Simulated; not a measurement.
**Mg4H: a trial structure relaxed**

The task: take a trial cell of Mg4H to zero force and stress.

Method: DFT PBE, scalar-relativistic, plane waves, PAW.

## 1. The starting structure

It takes space group Pm-3m (No. 221, cubic). The conventional cell has a = 4.135 Å, b = 4.135 Å, c = 4.135 Å, α = 90.00°, β = 90.00°, γ = 90.00°. Mg (site symmetry m-3m) is surrounded by 6 Mg at 2.07 Å. Around H (site symmetry m-3m) lie 12 Mg at 2.92 Å.

Coordinates:

```
CELL_PARAMETERS angstrom
4.13516 0.00000 0.00000
0.00000 4.13516 0.00000
0.00000 0.00000 4.13516
ATOMIC_POSITIONS crystal
Mg 0.50000 0.50000 0.50000
Mg 0.00000 0.50000 0.50000
Mg 0.50000 0.00000 0.50000
Mg 0.50000 0.50000 0.00000
H 0.00000 0.00000 0.00000
```

The cell is invented: species swapped into a database cell of Mn4N (Pm-3m, No. 221), with Mg on the Mn sites and H on the N sites. Its size is a rough estimate.

## 2. A first look at the guess

File input.yaml:

```yaml
crystal:
  lattice:
    - [4.13515828, 0.0, 0.0]
    - [0.0, 4.13515828, 0.0]
    - [0.0, 0.0, 4.13515828]
  atoms:
    - { symbol: Mg, position: [0.5, 0.5, 0.5] }
    - { symbol: Mg, position: [0.0, 0.5, 0.5] }
    - { symbol: Mg, position: [0.5, 0.0, 0.5] }
    - { symbol: Mg, position: [0.5, 0.5, 0.0] }
    - { symbol: H, position: [0.0, 0.0, 0.0] }
basis:
  ecutwfc: 420
kpoints:
  mp_grid: { grid: [4, 4, 4] }
hamiltonian:
  xc: pbe
scf:
  occupations: { method: gaussian, width: 0.1 }
  lower_state_search: "off"
output:
  forces: true
  stress: true
  eigenvalues: true
```

The run is started by

```console
> dft run input.yaml --threads 1 --pin off --max-ram 2048MiB --backend cpu --events-out ev --progress --plain --runs-dir out
```

The session goes on with these runs: a loose first relaxation; relaxation on the converged mesh.

**Question.** What will these runs give? Wanted: conventional cell; volume; energy over the elements; gap on the mesh.

**Answer**, as computed:

| quantity | value |
| --- | --- |
| symmetry at the end (tolerance 0.05 Å) | space group Pm-3m (No. 221) |
| conventional cell | a = 5.486 Å, b = 5.486 Å, c = 5.486 Å, α = 90.00°, β = 90.00°, γ = 90.00° |
| volume | 33.02 Å³/atom |
| energy over the elements (uncorrected; H, N, O, F and Cl as molecules) | +0.91 eV/atom |
| gap on the mesh | none (metal) |

The space group Pm-3m (No. 221) is kept, and the volume per atom grows by 133.5 %. With a positive formation energy it can't be a ground state. Symmetry constrained the relaxation, so the end can be a saddle point.

Wall times with 5 atoms in the input, where recorded: PBE single point, 0.65 s; PBE cell relaxation (2 runs), 9.6 to 20 s each. They ran on one thread of Intel Xeon 6975P-C (Granite Rapids). The times give a sense of scale, and aren't a controlled comparison. The hosts were shared with other jobs. The program was a development build.
